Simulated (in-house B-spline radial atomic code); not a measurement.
**Mc⁺: excited configurations**

Wanted: excitation energies of Mc⁺ as differences of total energies (ΔSCF).

Method: Dirac-Hartree-Fock, average of configuration, Fermi nucleus, basis-set limit. Code: in-house B-spline radial atomic code version 1.

## (1) The atom as given

```
element       : moscovium (Z = 115)
charge        : +1
electrons     : 114
configuration : [Rn] 5f14 6d10 7s2 7p2
Hamiltonian   : Dirac-Coulomb
nucleus       : Fermi, rms radius 6.104 fm
```

The outer shells:

[Rn] 5f14 6d10 7s2 7p2
```
[Rn] core
5f [↑↓][↑↓][↑↓][↑↓][↑↓][↑↓][↑↓]
6d [↑↓][↑↓][↑↓][↑↓][↑↓]
7s [↑↓]
7p [↑ ][↑ ][  ]
```

The boxes draw the filling by Hund's rule, which heavy ions in jj coupling don't follow; these runs average over all states of the configuration.

The configuration is taken from the isoelectronic series, and need not be the lowest at this charge.

The run's settings:

```ini
Z = 115
electrons = 114.0
configuration = [Rn] 5f14 6d10 7s2 7p2
hamiltonian = dirac
method = hf
spin_polarised = False
nucleus = fermi
rms_radius = 6.103572572549927
mass_number = 290
atomic_mass = 290.196235
speed_of_light = 137.035999084
```

This reference run was done before. Its total energy is -50948.034536 hartree, and its levels are (the highest eight at most):

| orbital | occupation | energy (eV) | <r> (bohr) |
| --- | --- | --- | --- |
| 5f5/2 | 6 | -140.14 | 0.6504 |
| 5f7/2 | 8 | -131.93 | 0.6652 |
| 6p3/2 | 4 | -97.793 | 1.144 |
| 6d3/2 | 4 | -39.035 | 1.406 |
| 6d5/2 | 6 | -33.969 | 1.501 |
| 7s1/2 | 2 | -30.487 | 2.055 |
| 7p1/2 | 0.666667 | -19.396 | 2.419 |
| 7p3/2 | 1.33333 | -12.598 | 3.231 |

## (2) Configuration [Rn] 5f14 6d10 7s1 7p2 8f1

The settings differ from step 1 so:

```diff
@@ -2,3 +2,3 @@
 electrons = 114.0
-configuration = [Rn] 5f14 6d10 7s2 7p2
+configuration = [Rn] 5f14 6d10 7s1 7p2 8f1
 hamiltonian = dirac
```

From the run's result record (rounded, not every field):

```text
{
  "status": "converged",
  "iterations": 10,
  "energy [hartree]": {"total": -50947.0020774, "kinetic": 75009.0512839, "nuclear": -143143.547487, "coulomb": 17897.7577817, "exact_exchange": -710.263655467},
  "breit [hartree]": {"gaunt": 98.72571, "retardation": -9.879178, "frequency_dependence": -2.863645},
  "qed [hartree]": {"uehling": -38.01494, "wichmann_kroll": 2.4324},
  "recoil [hartree]": 0.04437493,
  "orbitals [hartree, bohr; first row names the columns]": [
    ["name", "occ", "eps", "<r>"],
    ["1s1/2", 2.0, -7608.3676, 0.0093173],
    ["2s1/2", 2.0, -1576.2627, 0.038163],
    ["2p1/2", 2.0, -1537.4214, 0.029335],
    ["2p3/2", 4.0, -1072.3709, 0.043264],
    ["3s1/2", 2.0, -429.8611, 0.10166],
    ["3p1/2", 2.0, -410.55643, 0.093692],
    ["3p3/2", 4.0, -296.84875, 0.11844],
    ["3d3/2", 4.0, -266.46718, 0.10091],
    ["3d5/2", 6.0, -247.84072, 0.10753],
    ["4s1/2", 2.0, -127.22683, 0.21837],
    ["4p1/2", 2.0, -117.60696, 0.21359],
    ["4p3/2", 4.0, -84.642937, 0.25761],
    ["4d3/2", 4.0, -69.625508, 0.24886],
    ["4d5/2", 6.0, -64.442047, 0.26044],
    ["5s1/2", 2.0, -35.37172, 0.43257],
    ["5p1/2", 2.0, -30.93034, 0.4385],
    ["5p3/2", 4.0, -21.387978, 0.52242],
    ["4f5/2", 6.0, -44.800718, 0.23954],
    ["4f7/2", 8.0, -43.280767, 0.2449],
    ["5d3/2", 4.0, -14.821139, 0.54961],
    ["5d5/2", 6.0, -13.466798, 0.57412],
    ["6s1/2", 2.0, -7.8878175, 0.87468],
    ["6p1/2", 2.0, -6.160416, 0.92426],
    ["6p3/2", 4.0, -3.9389994, 1.1387],
    ["5f5/2", 6.0, -5.500888, 0.6503],
    ["5f7/2", 8.0, -5.1994216, 0.66513],
    ["6d3/2", 4.0, -1.7707737, 1.3898],
    ["6d5/2", 6.0, -1.5802466, 1.4785],
    ["7s1/2", 1.0, -1.4462186, 1.9991],
    ["7p1/2", 0.66667, -0.97225921, 2.323],
    ["7p3/2", 1.3333, -0.69160617, 2.9801],
    ["8f5/2", 0.42857, -0.057956936, 22.554],
    ["8f7/2", 0.57143, -0.0581708, 22.454]
  ],
  "sum_r [bohr^k]": {"-1": 1245.907, "1": 81.38767, "2": 651.1806},
  "energy_minus_base [hartree]": 1.03245864
}
```

It took 5.1 s on 1 thread, shared host.

energy_minus_base is the energy less that of the reference run.

## (3) Run with [Rn] 5f13 6d10 7s2 7p2 8s1

The settings differ from step 2 so:

```diff
@@ -2,3 +2,3 @@
 electrons = 114.0
-configuration = [Rn] 5f14 6d10 7s1 7p2 8f1
+configuration = [Rn] 5f13 6d10 7s2 7p2 8s1
 hamiltonian = dirac
```

Main fields:

```text
{
  "status": "converged",
  "iterations": 10,
  "energy [hartree]": {"total": -50943.6500012, "kinetic": 75010.420023, "nuclear": -143112.737126, "coulomb": 17867.6420204, "exact_exchange": -708.974918788},
  "breit [hartree]": {"gaunt": 98.74173, "retardation": -9.881471, "frequency_dependence": -2.864122},
  "qed [hartree]": {"uehling": -38.01981, "wichmann_kroll": 2.432688},
  "recoil [hartree]": 0.04437937,
  "orbitals [hartree, bohr; first row names the columns]": [
    ["name", "occ", "eps", "<r>"],
    ["1s1/2", 2.0, -7608.6708, 0.0093173],
    ["2s1/2", 2.0, -1576.6022, 0.038163],
    ["2p1/2", 2.0, -1537.7504, 0.029336],
    ["2p3/2", 4.0, -1072.7146, 0.043265],
    ["3s1/2", 2.0, -430.23638, 0.10166],
    ["3p1/2", 2.0, -410.92674, 0.093693],
    ["3p3/2", 4.0, -297.22151, 0.11844],
    ["3d3/2", 4.0, -266.83624, 0.10091],
    ["3d5/2", 6.0, -248.21163, 0.10753],
    ["4s1/2", 2.0, -127.58966, 0.21834],
    ["4p1/2", 2.0, -117.96756, 0.21357],
    ["4p3/2", 4.0, -84.995337, 0.25758],
    ["4d3/2", 4.0, -69.978005, 0.24881],
    ["4d5/2", 6.0, -64.792857, 0.26038],
    ["5s1/2", 2.0, -35.689223, 0.43206],
    ["5p1/2", 2.0, -31.237273, 0.43793],
    ["5p3/2", 4.0, -21.659903, 0.52128],
    ["4f5/2", 6.0, -45.151505, 0.23971],
    ["4f7/2", 8.0, -43.630986, 0.24507],
    ["5d3/2", 4.0, -15.064325, 0.54772],
    ["5d5/2", 6.0, -13.700434, 0.57185],
    ["6s1/2", 2.0, -8.0323341, 0.86611],
    ["6p1/2", 2.0, -6.275866, 0.91535],
    ["6p3/2", 4.0, -3.991842, 1.125],
    ["5f5/2", 5.5714, -5.7297969, 0.64372],
    ["5f7/2", 7.4286, -5.4236228, 0.65789],
    ["6d3/2", 4.0, -1.7619191, 1.356],
    ["6d5/2", 6.0, -1.5576551, 1.4399],
    ["7s1/2", 2.0, -1.3434326, 1.959],
    ["7p1/2", 0.66667, -0.89887147, 2.2587],
    ["7p3/2", 1.3333, -0.59147737, 2.9475],
    ["8s1/2", 1.0, -0.31117958, 5.0901]
  ],
  "sum_r [bohr^k]": {"-1": 1245.639, "1": 64.58159, "2": 100.3025},
  "energy_minus_base [hartree]": 4.38453481
}
```

Run time: 2.5 s. Hardware: 1 thread, shared host.

## (4) [Rn] 5f14 6d10 7s1 7p2 7f1

The settings differ from step 3 so:

```diff
@@ -2,3 +2,3 @@
 electrons = 114.0
-configuration = [Rn] 5f13 6d10 7s2 7p2 8s1
+configuration = [Rn] 5f14 6d10 7s1 7p2 7f1
 hamiltonian = dirac
```

Main fields:

```text
{
  "status": "converged",
  "iterations": 10,
  "energy [hartree]": {"total": -50947.027667, "kinetic": 75009.0755277, "nuclear": -143146.741329, "coulomb": 17900.9022061, "exact_exchange": -710.264071622},
  "breit [hartree]": {"gaunt": 98.7257, "retardation": -9.879177, "frequency_dependence": -2.863644},
  "qed [hartree]": {"uehling": -38.01494, "wichmann_kroll": 2.4324},
  "recoil [hartree]": 0.04437498,
  "orbitals [hartree, bohr; first row names the columns]": [
    ["name", "occ", "eps", "<r>"],
    ["1s1/2", 2.0, -7608.3398, 0.0093173],
    ["2s1/2", 2.0, -1576.2349, 0.038163],
    ["2p1/2", 2.0, -1537.3936, 0.029335],
    ["2p3/2", 4.0, -1072.3431, 0.043264],
    ["3s1/2", 2.0, -429.83329, 0.10166],
    ["3p1/2", 2.0, -410.52862, 0.093692],
    ["3p3/2", 4.0, -296.82093, 0.11844],
    ["3d3/2", 4.0, -266.43937, 0.10091],
    ["3d5/2", 6.0, -247.81291, 0.10753],
    ["4s1/2", 2.0, -127.19901, 0.21837],
    ["4p1/2", 2.0, -117.57914, 0.21359],
    ["4p3/2", 4.0, -84.615116, 0.25761],
    ["4d3/2", 4.0, -69.597689, 0.24886],
    ["4d5/2", 6.0, -64.414228, 0.26044],
    ["5s1/2", 2.0, -35.343892, 0.43257],
    ["5p1/2", 2.0, -30.902514, 0.4385],
    ["5p3/2", 4.0, -21.360148, 0.52242],
    ["4f5/2", 6.0, -44.7729, 0.23954],
    ["4f7/2", 8.0, -43.252949, 0.2449],
    ["5d3/2", 4.0, -14.793312, 0.54961],
    ["5d5/2", 6.0, -13.43897, 0.57412],
    ["6s1/2", 2.0, -7.8599529, 0.87468],
    ["6p1/2", 2.0, -6.1325539, 0.92426],
    ["6p3/2", 4.0, -3.9111143, 1.1387],
    ["5f5/2", 6.0, -5.4730581, 0.6503],
    ["5f7/2", 8.0, -5.1715906, 0.66513],
    ["6d3/2", 4.0, -1.7429058, 1.3898],
    ["6d5/2", 6.0, -1.5523803, 1.4785],
    ["7s1/2", 1.0, -1.4183205, 1.9994],
    ["7p1/2", 0.66667, -0.94439386, 2.3239],
    ["7p3/2", 1.3333, -0.66415911, 2.9841],
    ["7f5/2", 0.42857, -0.083481462, 14.623],
    ["7f7/2", 0.57143, -0.083836089, 14.535]
  ],
  "sum_r [bohr^k]": {"-1": 1245.935, "1": 73.47001, "2": 315.6129},
  "energy_minus_base [hartree]": 1.00686907
}
```

Run time: 4.8 s. Hardware: 1 thread, shared host.

## (5) Configuration [Rn] 5f14 6d10 7s1 7p2 7g1

The settings differ from step 4 so:

```diff
@@ -2,3 +2,3 @@
 electrons = 114.0
-configuration = [Rn] 5f14 6d10 7s1 7p2 7f1
+configuration = [Rn] 5f14 6d10 7s1 7p2 7g1
 hamiltonian = dirac
```

Main fields:

```text
{
  "status": "converged",
  "iterations": 10,
  "energy [hartree]": {"total": -50946.984868, "kinetic": 75009.0371828, "nuclear": -143141.074452, "coulomb": 17895.3150726, "exact_exchange": -710.262671793},
  "breit [hartree]": {"gaunt": 98.72573, "retardation": -9.879182, "frequency_dependence": -2.863647},
  "qed [hartree]": {"uehling": -38.01494, "wichmann_kroll": 2.4324},
  "recoil [hartree]": 0.04437492,
  "orbitals [hartree, bohr; first row names the columns]": [
    ["name", "occ", "eps", "<r>"],
    ["1s1/2", 2.0, -7608.3891, 0.0093173],
    ["2s1/2", 2.0, -1576.2842, 0.038163],
    ["2p1/2", 2.0, -1537.4429, 0.029335],
    ["2p3/2", 4.0, -1072.3925, 0.043264],
    ["3s1/2", 2.0, -429.8827, 0.10166],
    ["3p1/2", 2.0, -410.57802, 0.093692],
    ["3p3/2", 4.0, -296.87035, 0.11844],
    ["3d3/2", 4.0, -266.48878, 0.10091],
    ["3d5/2", 6.0, -247.86232, 0.10753],
    ["4s1/2", 2.0, -127.24844, 0.21837],
    ["4p1/2", 2.0, -117.62857, 0.21359],
    ["4p3/2", 4.0, -84.664548, 0.25761],
    ["4d3/2", 4.0, -69.647116, 0.24886],
    ["4d5/2", 6.0, -64.463657, 0.26044],
    ["5s1/2", 2.0, -35.393346, 0.43257],
    ["5p1/2", 2.0, -30.95196, 0.4385],
    ["5p3/2", 4.0, -21.409605, 0.52242],
    ["4f5/2", 6.0, -44.822324, 0.23954],
    ["4f7/2", 8.0, -43.302373, 0.2449],
    ["5d3/2", 4.0, -14.84276, 0.54961],
    ["5d5/2", 6.0, -13.488423, 0.57412],
    ["6s1/2", 2.0, -7.9095166, 0.87469],
    ["6p1/2", 2.0, -6.1821126, 0.92426],
    ["6p3/2", 4.0, -3.960738, 1.1387],
    ["5f5/2", 6.0, -5.5225134, 0.6503],
    ["5f7/2", 8.0, -5.221049, 0.66514],
    ["6d3/2", 4.0, -1.7924504, 1.3897],
    ["6d5/2", 6.0, -1.601912, 1.4783],
    ["7s1/2", 1.0, -1.4678732, 1.9986],
    ["7p1/2", 0.66667, -0.99376186, 2.321],
    ["7p3/2", 1.3333, -0.71230843, 2.974],
    ["7g7/2", 0.44444, -0.040856411, 31.697],
    ["7g9/2", 0.55556, -0.04086197, 31.69]
  ],
  "sum_r [bohr^k]": {"-1": 1245.886, "1": 90.57214, "2": 1205.65},
  "energy_minus_base [hartree]": 1.04966802
}
```

It took 8 s on 1 thread, shared host.

## (6) Configuration [Xe] 4f14 5d10 5f14 6s2 6p5 6d10 7s2 7p2 9p1

The settings differ from step 5 so:

```diff
@@ -2,3 +2,3 @@
 electrons = 114.0
-configuration = [Rn] 5f14 6d10 7s1 7p2 7g1
+configuration = [Xe] 4f14 5d10 5f14 6s2 6p5 6d10 7s2 7p2 9p1
 hamiltonian = dirac
```

Main fields:

```text
{
  "status": "converged",
  "iterations": 10,
  "energy [hartree]": {"total": -50943.944746, "kinetic": 75005.1204827, "nuclear": -143117.337912, "coulomb": 17877.6871387, "exact_exchange": -709.414454944},
  "breit [hartree]": {"gaunt": 98.71258, "retardation": -9.877454, "frequency_dependence": -2.862563},
  "qed [hartree]": {"uehling": -38.01705, "wichmann_kroll": 2.432488},
  "recoil [hartree]": 0.04439053,
  "orbitals [hartree, bohr; first row names the columns]": [
    ["name", "occ", "eps", "<r>"],
    ["1s1/2", 2.0, -7608.6027, 0.0093173],
    ["2s1/2", 2.0, -1576.4784, 0.038162],
    ["2p1/2", 2.0, -1537.6376, 0.029335],
    ["2p3/2", 4.0, -1072.5822, 0.043264],
    ["3s1/2", 2.0, -430.06402, 0.10166],
    ["3p1/2", 2.0, -410.75697, 0.093692],
    ["3p3/2", 4.0, -297.04872, 0.11844],
    ["3d3/2", 4.0, -266.66933, 0.10091],
    ["3d5/2", 6.0, -248.04254, 0.10753],
    ["4s1/2", 2.0, -127.42515, 0.21836],
    ["4p1/2", 2.0, -117.80198, 0.2136],
    ["4p3/2", 4.0, -84.837968, 0.25762],
    ["4d3/2", 4.0, -69.822634, 0.24885],
    ["4d5/2", 6.0, -64.639371, 0.26043],
    ["5s1/2", 2.0, -35.562289, 0.43253],
    ["5p1/2", 2.0, -31.115727, 0.43878],
    ["5p3/2", 4.0, -21.57273, 0.52291],
    ["4f5/2", 6.0, -44.998312, 0.23953],
    ["4f7/2", 8.0, -43.478533, 0.24488],
    ["5d3/2", 4.0, -15.005441, 0.54901],
    ["5d5/2", 6.0, -13.652979, 0.57352],
    ["5f5/2", 6.0, -5.6770787, 0.64824],
    ["5f7/2", 8.0, -5.3770824, 0.66285],
    ["6s1/2", 2.0, -7.989172, 0.86905],
    ["6p1/2", 1.6667, -6.2894846, 0.91942],
    ["6p3/2", 3.3333, -4.0556427, 1.1305],
    ["6d3/2", 4.0, -1.8352375, 1.3714],
    ["6d5/2", 6.0, -1.6326677, 1.4564],
    ["7s1/2", 2.0, -1.4447307, 1.9702],
    ["7p1/2", 0.66667, -1.0085919, 2.2491],
    ["7p3/2", 1.3333, -0.69280359, 2.8767],
    ["9p1/2", 0.33333, -0.12699138, 11.584],
    ["9p3/2", 0.66667, -0.11304154, 13.092]
  ],
  "sum_r [bohr^k]": {"-1": 1245.679, "1": 71.88005, "2": 247.346},
  "energy_minus_base [hartree]": 4.08979007
}
```

Run time: 2.6 s. Hardware: 1 thread, shared host.

## (7) Run with [Rn] 5f14 6d9 7s2 7p2 9f1

The settings differ from step 6 so:

```diff
@@ -2,3 +2,3 @@
 electrons = 114.0
-configuration = [Xe] 4f14 5d10 5f14 6s2 6p5 6d10 7s2 7p2 9p1
+configuration = [Rn] 5f14 6d9 7s2 7p2 9f1
 hamiltonian = dirac
```

Main fields:

```text
{
  "status": "converged",
  "iterations": 10,
  "energy [hartree]": {"total": -50946.8284139, "kinetic": 75011.2027687, "nuclear": -143132.898897, "coulomb": 17884.8718652, "exact_exchange": -710.004150376},
  "breit [hartree]": {"gaunt": 98.72881, "retardation": -9.879411, "frequency_dependence": -2.863535},
  "qed [hartree]": {"uehling": -38.01825, "wichmann_kroll": 2.432591},
  "recoil [hartree]": 0.04437435,
  "orbitals [hartree, bohr; first row names the columns]": [
    ["name", "occ", "eps", "<r>"],
    ["1s1/2", 2.0, -7608.4829, 0.0093173],
    ["2s1/2", 2.0, -1576.3882, 0.038163],
    ["2p1/2", 2.0, -1537.5439, 0.029335],
    ["2p3/2", 4.0, -1072.4954, 0.043264],
    ["3s1/2", 2.0, -429.9855, 0.10166],
    ["3p1/2", 2.0, -410.67951, 0.093692],
    ["3p3/2", 4.0, -296.97114, 0.11844],
    ["3d3/2", 4.0, -266.58965, 0.10091],
    ["3d5/2", 6.0, -247.96308, 0.10753],
    ["4s1/2", 2.0, -127.34922, 0.21836],
    ["4p1/2", 2.0, -117.72716, 0.21359],
    ["4p3/2", 4.0, -84.763359, 0.25761],
    ["4d3/2", 4.0, -69.744436, 0.24886],
    ["4d5/2", 6.0, -64.56111, 0.26044],
    ["5s1/2", 2.0, -35.492542, 0.43252],
    ["5p1/2", 2.0, -31.047071, 0.43851],
    ["5p3/2", 4.0, -21.506113, 0.52247],
    ["4f5/2", 6.0, -44.920459, 0.23953],
    ["4f7/2", 8.0, -43.400516, 0.24489],
    ["5d3/2", 4.0, -14.936809, 0.55002],
    ["5d5/2", 6.0, -13.582922, 0.57457],
    ["6s1/2", 2.0, -8.0042551, 0.87148],
    ["6p1/2", 2.0, -6.2581951, 0.92183],
    ["6p3/2", 4.0, -4.0228821, 1.1364],
    ["5f5/2", 6.0, -5.6161466, 0.64963],
    ["5f7/2", 8.0, -5.3148917, 0.66442],
    ["6d3/2", 3.6, -1.8554469, 1.3791],
    ["6d5/2", 5.4, -1.6637079, 1.4643],
    ["7s1/2", 2.0, -1.4766151, 1.9831],
    ["7p1/2", 0.66667, -1.0444755, 2.2715],
    ["7p3/2", 1.3333, -0.73735337, 2.8987],
    ["9f5/2", 0.42857, -0.042530611, 31.945],
    ["9f7/2", 0.57143, -0.042650197, 31.848]
  ],
  "sum_r [bohr^k]": {"-1": 1245.815, "1": 91.02053, "2": 1230.415},
  "energy_minus_base [hartree]": 1.20612217
}
```

It took 7.7 s on 1 thread, shared host.

## (8) The excitation energies

| net move | configuration | energy above the reference (eV) | largest <r> (bohr) |
| --- | --- | --- | --- |
| 7s → 7f | [Rn] 5f14 6d10 7s1 7p2 7f1 | 27.398 | 14.6 |
| 7s → 8f | [Rn] 5f14 6d10 7s1 7p2 8f1 | 28.095 | 22.6 |
| 7s → 7g | [Rn] 5f14 6d10 7s1 7p2 7g1 | 28.563 | 31.7 |
| 6d → 9f | [Rn] 5f14 6d9 7s2 7p2 9f1 | 32.820 | 31.9 |
| 6p → 9p | [Xe] 4f14 5d10 5f14 6s2 6p5 6d10 7s2 7p2 9p1 | 111.29 | 13.1 |
| 5f → 8s | [Rn] 5f13 6d10 7s2 7p2 8s1 | 119.31 | 5.09 |

Quantum defects of the promoted electron, δ = n − ζ/√(−2ε) with ζ = 2 and ε its orbital energy in hartree:

| promotion | δ |
| --- | --- |
| 7s → 8f | 2.132 |
| 6d → 9f | 2.148 |
| 6p → 9p | 4.878 |
| 5f → 8s | 5.465 |

**Reading.** The energies run from 27.398 eV (7s → 7f) to 119.31 eV (5f → 8s). 6 of them lie more than 2 % above the ionisation threshold that Koopmans' theorem gives (12.598 eV), where such states can decay by emitting an electron. Two partly filled shells share a symmetry and can mix in the average, which may lower the energy, for: 6p → 9p. These are averages over configurations, without correlation, not spectroscopic levels.
